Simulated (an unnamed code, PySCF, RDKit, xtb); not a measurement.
# Which structure has the formula CH3AlClFGe?, part 2 of 2

Task: start from the formula CH3AlClFGe, draw up candidate structures, narrow them down in stages, and characterise the one that lies lowest at 600 K.

xtb, the unnamed code and PySCF; isolated molecules. The steps go on from the part before.

## 12. c514a at CCSD(T)/def2-SVP

The input, input.yaml:

```yaml
crystal:
  periodic: [false, false, false]
  atoms:
    - {symbol: C, position_ang: [-0.688211, 1.013688, -0.362867]}
    - {symbol: Al, position_ang: [0.874984, -0.264830, -0.201235]}
    - {symbol: Cl, position_ang: [1.216237, -1.353569, -1.998153]}
    - {symbol: F, position_ang: [-0.381684, -1.272445, 0.787905]}
    - {symbol: Ge, position_ang: [-1.662503, 0.195607, 1.060366]}
    - {symbol: H, position_ang: [-0.660043, 2.112419, -0.384846]}
    - {symbol: H, position_ang: [-1.071764, 0.639965, -1.336550]}
    - {symbol: H, position_ang: [2.113351, 0.023574, 0.739371]}
basis:
  gaussian: {orbitals: def2-SVP}
correlation: {method: ccsd_t, frozen_orbitals: {F: 1, H: 0, Ge: 9, Cl: 5, C: 1, Al: 5}}
```

Command:

```sh
dft run input.yaml --threads 2 --pin off --max-ram 4350MiB --events-out events.jsonl --progress --plain --runs-dir runs
```

Standard output, shortened:

```text
Warning: RAYON_NUM_THREADS=2 ignored (pool sized by the plan → 2); use --threads N
Functional definition: HF
  name "HF"
[...]
1062 factors; integrals over basis functions are off by at most 1.3e-3 eV
[...]
mean field -79331.17343611 eV, -2915.3668511764 hartree, gradient 1.3e-6 eV, S^2 0.000000; 0 other end points of the search recorded, 0 dependent functions left out
21 core orbitals not correlated: weight in the atoms' cores, before any rotation towards them, 1.000 or more for the frozen orbitals, at most 0.000 for the correlated occupied ones
reference -79331.17343611 eV, -2915.3668511764 hartree; 19, 19 occupied and 71, 71 virtual orbitals, 1062 factors
second order -19.80576927 eV of doubles, -0.00000000 eV of singles
cycle   1  -20.06179443 eV  change   -2.6e-1 eV  update   1.1e-1
[...]
cycle  11  -20.71883799 eV  change   -9.6e-6 eV  update   3.5e-5
perturbative correction -0.54269996 eV, -0.0199438555 hartree
Total energy: -79352.43497405 eV, -2916.1481982842 hartree
```

It took 12 s on 2 threads of Intel Xeon Platinum 8259CL at 2.50GHz (Skylake/Cascade Lake), shared host; peak memory 0.5 GiB.

## 13. Free energies and the winner

Energies in kcal/mol from c936a; G adds the thermal terms to the CCSD(T)/def2-SVP + MP2/def2-TZVPP - MP2/def2-SVP energy. The columns left of the relaxed level are at the tight-binding geometries.

```csv
label,SMILES,spin,GFN2-xTB,HF/STO-3G,r2SCAN-D4/def2-SVP,PBE0-D3(BJ)/def2-SVP,HF/def2-SVP,MP2/def2-SVP,CCSD(T)/def2-SVP + MP2/def2-TZVPP - MP2/def2-SVP,G,share at equilibrium,T1
c936a,[F][AlH]1[CH2][Ge][Cl]1 ‡,singlet,0.0,0.0,0.0,0.0,0.0,0.0,0.0,0.0,97.4 %,0.013
c514a,[Cl][AlH]1[CH2][Ge][F]1 ‡,singlet,12.9,5.0,4.0,2.0,-0.5,1.0,4.3,4.3,2.6 %,0.013
```

‡ marks the bonded skeleton alone, with all bonds drawn single: no Lewis structure was assigned that passes a check against the bond lengths.

Lowest found: c936a, `[F][AlH]1[CH2][Ge][Cl]1` ‡, a singlet of point group C1. Bond lengths: C1–Al2 2.005 Å, Al2–Cl3 2.427 Å, Al2–F4 1.676 Å, C1–Ge5 1.919 Å, Cl3–Ge5 2.373 Å, C1–H6 1.111 Å, Al2–H7 1.581 Å, C1–H8 1.100 Å. Some angles: C1–Al2–Cl3 84.0°, C1–Al2–F4 113.3°, Cl3–Al2–F4 104.1°, Al2–C1–Ge5 101.1°, Al2–Cl3–Ge5 78.3°, C1–Ge5–Cl3 87.4°, C1–Al2–H7 122.9°, Cl3–Al2–H7 105.9°, F4–Al2–H7 117.8°, Al2–C1–H6 96.0°.

```xyz
8

C     0.7790    0.2360   -0.9234
Al   -1.0293   -0.1157   -0.1315
Cl    0.0598    0.4440    1.9638
F    -2.1151    1.1379   -0.3756
Ge    1.9150   -0.0968    0.5872
H     0.6453    1.3337   -1.0333
H    -1.6149   -1.5719    0.0607
H     1.1359   -0.1856   -1.8745
```

‡ marks the bonded skeleton alone, with all bonds drawn single: no Lewis structure was assigned that passes a check against the bond lengths.

## 14. Density, orbitals and dipole (PBE0/def2-TZVPD)

The input, input.yaml:

```yaml
crystal:
  periodic: [false, false, false]
  atoms:
    - {symbol: C, position_ang: [0.779013, 0.235995, -0.923356]}
    - {symbol: Al, position_ang: [-1.029345, -0.115704, -0.131527]}
    - {symbol: Cl, position_ang: [0.059788, 0.444007, 1.963759]}
    - {symbol: F, position_ang: [-2.115066, 1.137948, -0.375618]}
    - {symbol: Ge, position_ang: [1.915016, -0.096771, 0.587176]}
    - {symbol: H, position_ang: [0.645325, 1.333704, -1.033297]}
    - {symbol: H, position_ang: [-1.614909, -1.571930, 0.060723]}
    - {symbol: H, position_ang: [1.135924, -0.185573, -1.874542]}
basis:
  gaussian:
    orbitals: def2-TZVPD
hamiltonian:
  xc: {name: PBE0}
output: {forces: true, orbitals: {seedname: orbitals}}
```

Command:

```sh
dft run input.yaml --threads 2 --pin off --max-ram 4350MiB --events-out events.jsonl --progress --plain --runs-dir runs
```

Standard output, shortened:

```text
Warning: RAYON_NUM_THREADS=2 ignored (pool sized by the plan → 2); use --threads N
[... 2 set-up lines as earlier in the session ...]
[...]
1552 factors; their error is unknown
[...]
mean field -79427.96932877 eV, -2918.9240346212 hartree, gradient 2.1e-5 eV, S^2 0.000000; 0 other end points of the search recorded, 0 dependent functions left out
[...]
reference -79427.96937825 eV, -2918.9240364393 hartree; 40, 40 occupied and 207, 207 virtual orbitals, 1552 factors
[...]
Atom 3 at    -2.115066     1.137948    -0.375618 Å, force     0.264407    -0.297334     0.054780 eV/Å
Atom 4 at     1.915016    -0.096771     0.587176 Å, force    -0.205877     0.041523     0.045024 eV/Å
Atom 5 at     0.645325     1.333704    -1.033297 Å, force     0.036501    -0.246380     0.031501 eV/Å
Atom 6 at    -1.614909    -1.571930     0.060723 Å, force     0.023761     0.037204    -0.001505 eV/Å
Atom 7 at     1.135924    -0.185573    -1.874542 Å, force    -0.094459     0.131575     0.281177 eV/Å
Dipole moment:     0.905730    -0.143163    -0.118669 e Å
```

Wall time 14 s (2 threads of Intel Xeon Platinum 8259CL at 2.50GHz (Skylake/Cascade Lake), shared host); peak memory 0.9 GiB.

## 15. Frequencies after a tight-binding relaxation (GFN2-xTB)

The input, start.xyz:

```xyz
8
c936a
C      0.779013     0.235995    -0.923356
Al    -1.029345    -0.115704    -0.131527
Cl     0.059788     0.444007     1.963759
F     -2.115066     1.137948    -0.375618
Ge     1.915016    -0.096771     0.587176
H      0.645325     1.333704    -1.033297
H     -1.614909    -1.571930     0.060723
H      1.135924    -0.185573    -1.874542
```

Command:

```sh
xtb start.xyz --gfn 2 --ohess tight
```

Standard output, shortened:

```text
[...]
         ::                     SUMMARY                     ::
         :::::::::::::::::::::::::::::::::::::::::::::::::::::
         :: total energy             -16.114520005275 Eh    ::
         :: gradient norm              0.000097155900 Eh/a0 ::
         :: HOMO-LUMO gap              2.193722944370 eV    ::
         ::.................................................::
         :: SCC energy               -16.180897006662 Eh    ::
         :: -> isotropic ES            0.036495196298 Eh    ::
         :: -> anisotropic ES          0.002763511652 Eh    ::
         :: -> anisotropic XC         -0.003509362550 Eh    ::
         :: -> dispersion             -0.006342183539 Eh    ::
         :: repulsion energy           0.066377001387 Eh    ::
         :: add. restraining           0.000000000000 Eh    ::
         :: total charge               0.000000000000 e     ::
         :::::::::::::::::::::::::::::::::::::::::::::::::::::
[...]
          | TOTAL ENERGY              -16.114520005292 Eh   |
          | TOTAL ENTHALPY            -16.071599707493 Eh   |
          | TOTAL FREE ENERGY         -16.113868667052 Eh   |
          | GRADIENT NORM               0.000097206024 Eh/α |
[...]
```

## 16. Electronic excitations (TD-CAM-B3LYP/def2-SVPD)

An in-house driver calls PySCF's response routines at TD-CAM-B3LYP/def2-SVPD; it has no typed input.

Standard output:

```text
coarse grid: 37984 points
cycle   1  E = -2918.9064007126  dE = -4.414e-01  |g| = 7.714e-01  |ddm| = 3.101e+00
cycle   2  E = -2918.8464077160  dE =  5.999e-02  |g| = 1.034e+00  |ddm| = 1.583e+00
cycle   3  E = -2919.0279300533  dE = -1.815e-01  |g| = 7.661e-02  |ddm| = 7.735e-01
cycle   4  E = -2919.0289139089  dE = -9.839e-04  |g| = 3.944e-02  |ddm| = 1.171e-01
cycle   5  E = -2919.0291934649  dE = -2.796e-04  |g| = 5.752e-03  |ddm| = 4.392e-02
cycle   6  E = -2919.0292035371  dE = -1.007e-05  |g| = 2.463e-03  |ddm| = 1.062e-02
cycle   7  E = -2919.0292055456  dE = -2.009e-06  |g| = 7.045e-04  |ddm| = 4.527e-03
final grid: 75608 points
cycle   8  E = -2919.0291451070  dE = -1.226e-07  |g| = 7.470e-04  |ddm| = 2.592e-03
cycle   9  E = -2919.0291450701  dE =  3.687e-08  |g| = 8.836e-04  |ddm| = 1.590e-03
cycle  10  E = -2919.0291452548  dE = -1.847e-07  |g| = 6.626e-05  |ddm| = 8.164e-04
cycle  11  E = -2919.0291452568  dE = -1.927e-09  |g| = 3.172e-05  |ddm| = 1.199e-04
cycle  12  E = -2919.0291452578  dE = -1.001e-09  |g| = 1.147e-05  |ddm| = 1.170e-04
cycle  13  E = -2919.0291452579  dE = -8.367e-11  |g| = 3.940e-06  |ddm| = 2.539e-05
converged SCF energy = -2919.0291452579

Static polarisability (au): isotropic 80.332, principal 66.175 82.788 92.033

Singlet excitations
state   eV       nm        f      main configurations
  1   2.9258    423.8   0.01189   H->L 0.95
  2   4.6431    267.0   0.02281   H-1->L 0.70, H-2->L 0.17
  3   4.8393    256.2   0.03533   H->L+1 0.87
  4   5.4963    225.6   0.01018   H-2->L 0.78, H-1->L 0.17
  5   5.8611    211.5   0.01793   H-3->L 0.50, H-4->L 0.44
  6   5.9807    207.3   0.00486   H-4->L 0.47, H-3->L 0.45
  7   6.4067    193.5   0.03177   H-1->L+1 0.77, H-2->L+1 0.16
  8   6.7161    184.6   0.10885   H->L+3 0.47, H->L+2 0.40

Triplet excitations (Tamm-Dancoff, eV): 2.0198 3.9789 4.0881
```

The roots found:

```csv
excited state,energy (eV),strength
1,2.926,0.0119
2,4.643,0.0228
3,4.839,0.0353
4,5.496,0.0102
5,5.861,0.0179
6,5.981,0.0049
7,6.407,0.0318
8,6.716,0.1089
```

## 17. NMR shieldings (GIAO PBE0/pcSseg-1)

An in-house driver calls PySCF's response routines at GIAO PBE0/pcSseg-1; it has no typed input.

Standard output:

```text
coarse grid: 37984 points
cycle   1  E = -2918.4192822866  dE = -4.619e-01  |g| = 1.106e+00  |ddm| = 2.740e+00
cycle   2  E = -2918.1258867997  dE =  2.934e-01  |g| = 1.606e+00  |ddm| = 1.998e+00
cycle   3  E = -2918.5676317005  dE = -4.417e-01  |g| = 1.978e-01  |ddm| = 1.414e+00
cycle   4  E = -2918.5758737029  dE = -8.242e-03  |g| = 6.658e-02  |ddm| = 2.312e-01
cycle   5  E = -2918.5764752117  dE = -6.015e-04  |g| = 1.809e-02  |ddm| = 6.626e-02
cycle   6  E = -2918.5765586444  dE = -8.343e-05  |g| = 4.416e-03  |ddm| = 2.381e-02
cycle   7  E = -2918.5765636276  dE = -4.983e-06  |g| = 1.682e-03  |ddm| = 5.587e-03
final grid: 75608 points
cycle   8  E = -2918.5765393894  dE =  6.295e-07  |g| = 2.509e-03  |ddm| = 4.261e-03
cycle   9  E = -2918.5765374226  dE =  1.967e-06  |g| = 3.946e-03  |ddm| = 5.423e-03
cycle  10  E = -2918.5765407402  dE = -3.318e-06  |g| = 1.651e-04  |ddm| = 3.247e-03
cycle  11  E = -2918.5765407460  dE = -5.823e-09  |g| = 2.756e-05  |ddm| = 1.707e-04
cycle  12  E = -2918.5765407462  dE = -1.937e-10  |g| = 6.595e-06  |ddm| = 3.352e-05
converged SCF energy = -2918.5765407462

GIAO shielding tensors (ppm)
atom      isotropic    diamagn.    paramagn.     s11        s22        s33       span
  0 C       93.477     258.820    -165.343    -37.946    145.617    172.761    210.706
  1 Al     450.914     791.852    -340.938    393.053    442.460    517.228    124.175
  2 Cl     553.126    1149.062    -595.936    187.324    654.733    817.322    629.998
  3 F      326.146     468.681    -142.534    241.278    355.971    381.190    139.913
  4 Ge      -4.436    2754.302   -2758.738  -2211.569    550.315   1647.946   3859.515
  5 H       29.414      30.124      -0.709     23.264     28.512     36.467     13.203
  6 H       26.838      27.611      -0.773     23.452     24.249     32.812      9.361
  7 H       26.930      29.947      -3.017     23.844     26.603     30.342      6.499
```

Isotropic shieldings (absolute, not shifts):

```csv
atoms,shielding (ppm)
C1,93.5
Al2,450.9
Cl3,553.1
F4,326.1
Ge5,-4.4
H6,29.41
H7,26.84
H8,26.93
```

## 18. The cation at the same geometry (PBE0/def2-TZVPD)

Edit input.yaml of step 14 so:

```diff
@@ -14,4 +14,7 @@
     orbitals: def2-TZVPD
+total_charge: 1
+magnetization:
+  spin_polarized: true
+  initial_magnetization: 1
 hamiltonian:
-  xc: {name: PBE0}
-output: {forces: true, orbitals: {seedname: orbitals}}
+  xc: pbe0
```

Command:

```sh
dft run input.yaml --threads 2 --pin off --max-ram 4350MiB --events-out events.jsonl --progress --plain --runs-dir runs
```

Standard output, shortened:

```text
Warning: RAYON_NUM_THREADS=2 ignored (pool sized by the plan → 2); use --threads N
[... 2 set-up lines as earlier in the session ...]
[...]
1552 factors; their error is unknown
[...]
mean field -79418.71664243 eV, -2918.5840046698 hartree, gradient 6.7e-5 eV, S^2 0.763971; 0 other end points of the search recorded, 0 dependent functions left out
reference -79418.71668923 eV, -2918.5840063896 hartree; 40, 39 occupied and 207, 208 virtual orbitals, 1552 factors
Total energy: -79418.71668923 eV, -2918.5840063896 hartree
```

Wall time 18 s (2 threads of Intel Xeon Platinum 8259CL at 2.50GHz (Skylake/Cascade Lake), shared host); peak memory 1.1 GiB.

Difference from the parent: 9.25 eV.

## 19. The anion at the same geometry (PBE0/def2-TZVPD)

The input, input.yaml:

```yaml
crystal:
  periodic: [false, false, false]
  atoms:
    - symbol: C
      position_ang: [0.779013, 0.235995, -0.923356]
    - symbol: Al
      position_ang: [-1.029345, -0.115704, -0.131527]
    - symbol: Cl
      position_ang: [0.059788, 0.444007, 1.963759]
    - symbol: F
      position_ang: [-2.115066, 1.137948, -0.375618]
    - symbol: Ge
      position_ang: [1.915016, -0.096771, 0.587176]
    - symbol: H
      position_ang: [0.645325, 1.333704, -1.033297]
    - symbol: H
      position_ang: [-1.614909, -1.571930, 0.060723]
    - symbol: H
      position_ang: [1.135924, -0.185573, -1.874542]
basis:
  gaussian:
    orbitals: def2-TZVPD
total_charge: -1
magnetization:
  spin_polarized: true
  initial_magnetization: 1
hamiltonian:
  xc: {name: PBE0}
scf:
  lower_state_search: "off"
```

Command:

```sh
dft run input.yaml --threads 2 --pin off --max-ram 4350MiB --events-out events.jsonl --progress --plain --runs-dir runs
```

Standard output, shortened:

```text
Warning: RAYON_NUM_THREADS=2 ignored (pool sized by the plan → 2); use --threads N
[... 2 set-up lines as earlier in the session ...]
[...]
1552 factors; their error is unknown
[...]
mean field -79429.45466459 eV, -2918.9786197054 hartree, gradient 7.8e-7 eV, S^2 0.755549; 0 other end points of the search recorded, 0 dependent functions left out
reference -79429.45471309 eV, -2918.9786214878 hartree; 41, 40 occupied and 206, 207 virtual orbitals, 1552 factors
Total energy: -79429.45471309 eV, -2918.9786214878 hartree
Checks for a lower state left out: stability, starts, cluster_reference, orbital_swaps, neighbouring_geometries, increment
```

Wall time 14 s (2 threads of Intel Xeon Platinum 8259CL at 2.50GHz (Skylake/Cascade Lake), shared host); peak memory 0.98 GiB.

Parent less the species with the added electron: 1.49 eV.

## 20. The triplet at the same geometry (PBE0/def2-TZVPD)

The input, input.yaml:

```yaml
crystal:
  periodic: [false, false, false]
  atoms:
    - {symbol: C, position_ang: [0.779013, 0.235995, -0.923356]}
    - {symbol: Al, position_ang: [-1.029345, -0.115704, -0.131527]}
    - {symbol: Cl, position_ang: [0.059788, 0.444007, 1.963759]}
    - {symbol: F, position_ang: [-2.115066, 1.137948, -0.375618]}
    - {symbol: Ge, position_ang: [1.915016, -0.096771, 0.587176]}
    - {symbol: H, position_ang: [0.645325, 1.333704, -1.033297]}
    - {symbol: H, position_ang: [-1.614909, -1.571930, 0.060723]}
    - {symbol: H, position_ang: [1.135924, -0.185573, -1.874542]}
basis:
  gaussian:
    orbitals: def2-TZVPD
hamiltonian:
  xc: pbe0
magnetization:
  spin_polarized: true
  initial_magnetization: 2
```

Command:

```sh
dft run input.yaml --threads 2 --pin off --max-ram 4350MiB --events-out events.jsonl --progress --plain --runs-dir runs
```

Standard output, shortened:

```text
Warning: RAYON_NUM_THREADS=2 ignored (pool sized by the plan → 2); use --threads N
[... 2 set-up lines as earlier in the session ...]
[...]
1552 factors; their error is unknown
[...]
mean field -79425.98838921 eV, -2918.8512364349 hartree, gradient 1.6e-5 eV, S^2 2.007209; 0 other end points of the search recorded, 0 dependent functions left out
reference -79425.98844051 eV, -2918.8512383200 hartree; 41, 39 occupied and 206, 208 virtual orbitals, 1552 factors
Total energy: -79425.98844051 eV, -2918.8512383200 hartree
```

It took 20 s on 2 threads of Intel Xeon Platinum 8259CL at 2.50GHz (Skylake/Cascade Lake), shared host; peak memory 1.1 GiB.

It lies 1.98 eV above the singlet.

## 21. What came out

The summary covers parts 1 to 2.

```
                                                       quantity                                                                               value
                                         lowest structure found                                              [F][AlH]1[CH2][Ge][Cl]1 ‡, singlet, C1
                                                  next finalist                        [Cl][AlH]1[CH2][Ge][F]1 ‡, singlet, 4.3 kcal/mol higher in G
                      share at equilibrium, among the finalists                                                                              97.4 %
                                                         funnel  75 starts, 60 minima at GFN2-xTB, 8 screening runs, 3 rescued, 3 relaxed, 2 ranked
harmonic wavenumbers, lowest and highest (PBE0-D3(BJ)/def2-SVP)                                                                    83 and 3167 cm⁻¹
                            rotational constants, same geometry                                                         0.1169, 0.0429, 0.0338 cm⁻¹
                                dipole moment (PBE0/def2-TZVPD)                                                                              4.44 D
                                  HOMO energy (PBE0/def2-TZVPD)                                                                            -7.38 eV
                                  LUMO energy (PBE0/def2-TZVPD)                                                                            -3.23 eV
                                HOMO–LUMO gap (PBE0/def2-TZVPD)                                                                             4.15 eV
                     lowest excitation (TD-CAM-B3LYP/def2-SVPD)                                                                 2.93 eV (f = 0.012)
                   strongest of the states computed, same level                                                                 6.72 eV (f = 0.109)
            lowest triplet excitation, same level, Tamm-Dancoff                                                                             2.02 eV
                                     vertical ionisation energy                                                                             9.25 eV
                                     vertical electron affinity                                                                             1.49 eV
                                  vertical triplet less singlet                                                                            +1.98 eV
```

In words: The search ends on `[F][AlH]1[CH2][Ge][Cl]1` ‡. Among the finalists first place is clear (4.3 kcal/mol); structures outside the list aren't covered. GFN2-xTB, HF/STO-3G, r2SCAN-D4/def2-SVP, PBE0-D3(BJ)/def2-SVP and MP2/def2-SVP already put its bonding pattern lowest among the structures in one piece; HF/def2-SVP favours the singlet [Cl][AlH]1[CH2][Ge][F]1 ‡. Lowest found is not proven lowest: the search is finite, and each finalist counts with one conformer. Patterns outside the rules of the enumeration were met only by chance.

‡ marks the bonded skeleton alone, with all bonds drawn single: no Lewis structure was assigned that passes a check against the bond lengths.
